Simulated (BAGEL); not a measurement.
# C2H6Na2 ((NaMe)2 ring) at RI-MP2/6-31G(d) (density fitting with qzvpp-jkfit, spherical functions)

Aim: the energy change on altering one bond length of C2H6Na2 ((NaMe)2 ring) at RI-MP2/6-31G* (density fitting with qzvpp-jkfit, spherical functions), from 2 runs. 

The calculation is run with BAGEL 1.2.2.

1 further run of the same task is left out (set aside as unsound or not needed).

**1. The molecule**

The species is C2H6Na2 (10 atoms), meant as a singlet with charge 0. Geometry: a GFN2-xTB relaxation, a rough one for these elements and not checked as a minimum.

Bond lengths: Na1–C2 2.615 Å, C2–Na3 2.630 Å, Na1–C4 2.625 Å, Na3–C4 2.623 Å, C2–H5 1.090 Å, C2–H6 1.095 Å, C2–H7 1.095 Å, C4–H8 1.094 Å, C4–H9 1.095 Å, C4–H10 1.089 Å. Some angles: Na1–C2–Na3 64.7°, C2–Na1–C4 113.7°, C2–Na3–C4 113.3°, Na1–C4–Na3 64.7°, Na1–C2–H5 111.8°, Na1–C2–H6 83.8°, Na1–C2–H7 137.9°, Na3–C2–H5 116.1°, Na3–C2–H6 134.2°, Na3–C2–H7 82.0°.

**2. A single-point energy at RI-MP2/6-31G(d) (density fitting with qzvpp-jkfit, spherical functions)**

Input file calc.json:

```json
{ "bagel" : [

{
  "title" : "molecule",
  "basis" : "6-31gs.json",
  "df_basis" : "qzvpp-jkfit",
  "angstrom" : true,
  "geometry" : [
    { "atom" : "Na", "xyz" : [      -1.385570,       0.356600,      -0.081900 ] },
    { "atom" : "C", "xyz" : [      -0.121150,       0.068380,       2.188960 ] },
    { "atom" : "Na", "xyz" : [       1.417690,       0.274930,       0.065600 ] },
    { "atom" : "C", "xyz" : [       0.122380,      -0.066090,      -2.189170 ] },
    { "atom" : "H", "xyz" : [      -0.201850,       0.958730,       2.811890 ] },
    { "atom" : "H", "xyz" : [      -0.980200,      -0.557940,       2.451010 ] },
    { "atom" : "H", "xyz" : [       0.743600,      -0.482660,       2.573710 ] },
    { "atom" : "H", "xyz" : [       0.993530,      -0.673440,      -2.453090 ] },
    { "atom" : "H", "xyz" : [      -0.735510,      -0.668730,      -2.505570 ] },
    { "atom" : "H", "xyz" : [       0.147090,       0.790220,      -2.861440 ] }
  ]
},

{
  "title" : "hf",
  "charge" : 0
},

{
  "title" : "mp2",
  "charge" : 0,
  "ncore" : 4
}

]}
```

The basis set 6-31G* is read from a file made from the Basis Set Exchange's data (not shown).

Command:

```bash
$ BAGEL_NUM_THREADS=1 BAGEL calc.json > calc.out
```

Standard output:

```text
* using 1 threads per process

  ===============================================================
  ===============================================================

  *** Geometry ***

  { "atom" : "Na", "xyz" : [     -2.618348,      0.673876,     -0.154769 ] },
  { "atom" : "C", "xyz" : [     -0.228940,      0.129219,      4.136535 ] },
  { "atom" : "Na", "xyz" : [      2.679046,      0.519542,      0.123966 ] },
  { "atom" : "C", "xyz" : [      0.231265,     -0.124892,     -4.136932 ] },
  { "atom" : "H", "xyz" : [     -0.381441,      1.811737,      5.313702 ] },
  { "atom" : "H", "xyz" : [     -1.852310,     -1.054354,      4.631738 ] },
  { "atom" : "H", "xyz" : [      1.405200,     -0.912095,      4.863607 ] },
  { "atom" : "H", "xyz" : [      1.877500,     -1.272617,     -4.635668 ] },
  { "atom" : "H", "xyz" : [     -1.389912,     -1.263717,     -4.734841 ] },
  { "atom" : "H", "xyz" : [      0.277960,      1.493299,     -5.407338 ] },

  Number of auxiliary basis functions:      482

  Since a DF basis is specified, we compute 2- and 3-index integrals:
    o Being stored without compression. Storage requirement is 0.022 GB

  Number of basis functions:       76
  Number of electrons      :       40

    * METHOD: MOLECULE                             0.22

  *** RHF ***

  === Nuclear Repulsion ===
   126.8804533356

      * DIIS with orbital gradients will be used.

  === RHF iteration (6-31gs.json) ===
      0       -402.65527640          0.02089561           0.05
      1       -402.80667307          0.00977384           0.05
      2       -402.84818490          0.00112651           0.05
      3       -402.84905288          0.00017870           0.06
      4       -402.84908565          0.00005461           0.05
      5       -402.84908956          0.00001464           0.05
      6       -402.84908990          0.00000409           0.05
      7       -402.84908993          0.00000044           0.05
      8       -402.84908993          0.00000010           0.05
      9       -402.84908993          0.00000003           0.05
     10       -402.84908993          0.00000001           0.05
    * SCF iteration converged.

    * Permanent dipole moment:
           (   -0.019148,    -0.557575,     0.015638) a.u.

    * METHOD: HF                                   0.71

  *** RHF ***

  === Nuclear Repulsion ===
   126.8804533356

      * DIIS with orbital gradients will be used.

  === RHF iteration (6-31gs.json) ===
      0       -402.84908993          0.00000000           0.05
    * SCF iteration converged.

    * Permanent dipole moment:
           (   -0.019148,    -0.557576,     0.015638) a.u.

  === DF-MP2 calculation ===

    * freezing 4 orbitals
    * 3-index integral transformation done
    * assembly done

      MP2 correlation energy:   -0.2980149593      0.04

      MP2 total energy:       -403.1471048912

    * METHOD: MP2                                  0.16

  ===============================================================
```

Run time: 1.3 s. Hardware: 1 thread of Arm Neoverse V2, shared host; peak memory 0.1 GiB.

**3. The distorted shape at the same level**

Input file job.json:

```json
{ "bagel": [

{
  "title": "molecule",
  "basis": "6-31gs.json",
  "df_basis": "qzvpp-jkfit",
  "angstrom": true,
  "geometry": [
    { "atom": "Na", "xyz": [      -1.516233,       0.447696,      -0.042315 ] },
    { "atom": "C", "xyz": [      -0.251813,       0.159476,       2.228545 ] },
    { "atom": "Na", "xyz": [       1.287027,       0.366026,       0.105185 ] },
    { "atom": "C", "xyz": [      -0.008283,       0.025006,      -2.149585 ] },
    { "atom": "H", "xyz": [      -0.332513,       1.049826,       2.851475 ] },
    { "atom": "H", "xyz": [      -1.110863,      -0.466844,       2.490595 ] },
    { "atom": "H", "xyz": [       0.612937,      -0.391564,       2.613295 ] },
    { "atom": "H", "xyz": [       0.993530,      -0.673440,      -2.453090 ] },
    { "atom": "H", "xyz": [      -0.866173,      -0.577634,      -2.465985 ] },
    { "atom": "H", "xyz": [       0.016427,       0.881316,      -2.821855 ] }
  ]
},

{
  "title": "hf"
},

{
  "title": "mp2",
  "ncore": 4
}

]}
```

The basis set 6-31G* is read from a file made from the Basis Set Exchange's data (not shown).

Command:

```bash
$ BAGEL_NUM_THREADS=1 BAGEL job.json > job.out
```

Standard output:

```text
* using 1 threads per process

  ===============================================================
  ===============================================================

  *** Geometry ***

  { "atom" : "Na", "xyz" : [     -2.865265,      0.846023,     -0.079964 ] },
  { "atom" : "C", "xyz" : [     -0.475858,      0.301366,      4.211340 ] },
  { "atom" : "Na", "xyz" : [      2.432129,      0.691689,      0.198771 ] },
  { "atom" : "C", "xyz" : [     -0.015653,      0.047254,     -4.062127 ] },
  { "atom" : "H", "xyz" : [     -0.628359,      1.983884,      5.388507 ] },
  { "atom" : "H", "xyz" : [     -2.099227,     -0.882207,      4.706542 ] },
  { "atom" : "H", "xyz" : [      1.158283,     -0.739949,      4.938412 ] },
  { "atom" : "H", "xyz" : [      1.877500,     -1.272617,     -4.635668 ] },
  { "atom" : "H", "xyz" : [     -1.636830,     -1.091570,     -4.660036 ] },
  { "atom" : "H", "xyz" : [      0.031043,      1.665446,     -5.332533 ] },

  Number of auxiliary basis functions:      482

  Since a DF basis is specified, we compute 2- and 3-index integrals:
    o Being stored without compression. Storage requirement is 0.022 GB

  Number of basis functions:       76
  Number of electrons      :       40

    * METHOD: MOLECULE                             0.22

  *** RHF ***

  === Nuclear Repulsion ===
   126.3380274090

      * DIIS with orbital gradients will be used.

  === RHF iteration (6-31gs.json) ===
      0       -402.64893198          0.02071642           0.05
      1       -402.79527579          0.00974959           0.05
      2       -402.83667688          0.00114301           0.05
      3       -402.83755766          0.00017983           0.05
      4       -402.83759118          0.00006188           0.05
      5       -402.83759545          0.00002327           0.05
      6       -402.83759604          0.00000831           0.05
      7       -402.83759614          0.00000193           0.05
      8       -402.83759614          0.00000038           0.05
      9       -402.83759614          0.00000014           0.05
     10       -402.83759614          0.00000005           0.05
     11       -402.83759614          0.00000002           0.05
     12       -402.83759614          0.00000000           0.05
    * SCF iteration converged.

    * Permanent dipole moment:
           (    0.094993,    -0.640499,    -0.041133) a.u.

    * METHOD: HF                                   0.80

  *** RHF ***

  === Nuclear Repulsion ===
   126.3380274090

      * DIIS with orbital gradients will be used.

  === RHF iteration (6-31gs.json) ===
      0       -402.83759614          0.00000000           0.05
    * SCF iteration converged.

    * Permanent dipole moment:
           (    0.094993,    -0.640499,    -0.041133) a.u.

  === DF-MP2 calculation ===

    * freezing 4 orbitals
    * 3-index integral transformation done
    * assembly done

      MP2 correlation energy:   -0.2988312967      0.05

      MP2 total energy:       -403.1364274398

    * METHOD: MP2                                  0.17

  ===============================================================
```

It took 1.4 s on 1 thread of Arm Neoverse V2, shared host; peak memory 0.1 GiB.

**4. Outcome**

Level: RI-MP2/6-31G* (density fitting with qzvpp-jkfit, spherical functions), 4 core orbitals frozen.

| quantity | value |
| --- | --- |
| first shape: total energy | -403.14710 Eh |
| first shape: correlation energy (4 core orbitals frozen) | -298.0 mEh |
| distorted shape: total energy | -403.13643 Eh |
| distorted shape: correlation energy (4 core orbitals frozen) | -298.8 mEh |
| energy change with the C4–H8 bond stretched from 1.094 to 1.258 Å | 0.291 eV |

With the C4–H8 bond stretched from 1.094 to 1.258 Å the energy rises by 0.29 eV (6.7 kcal/mol). The first shape isn't relaxed at this level, so the change isn't measured from a minimum.
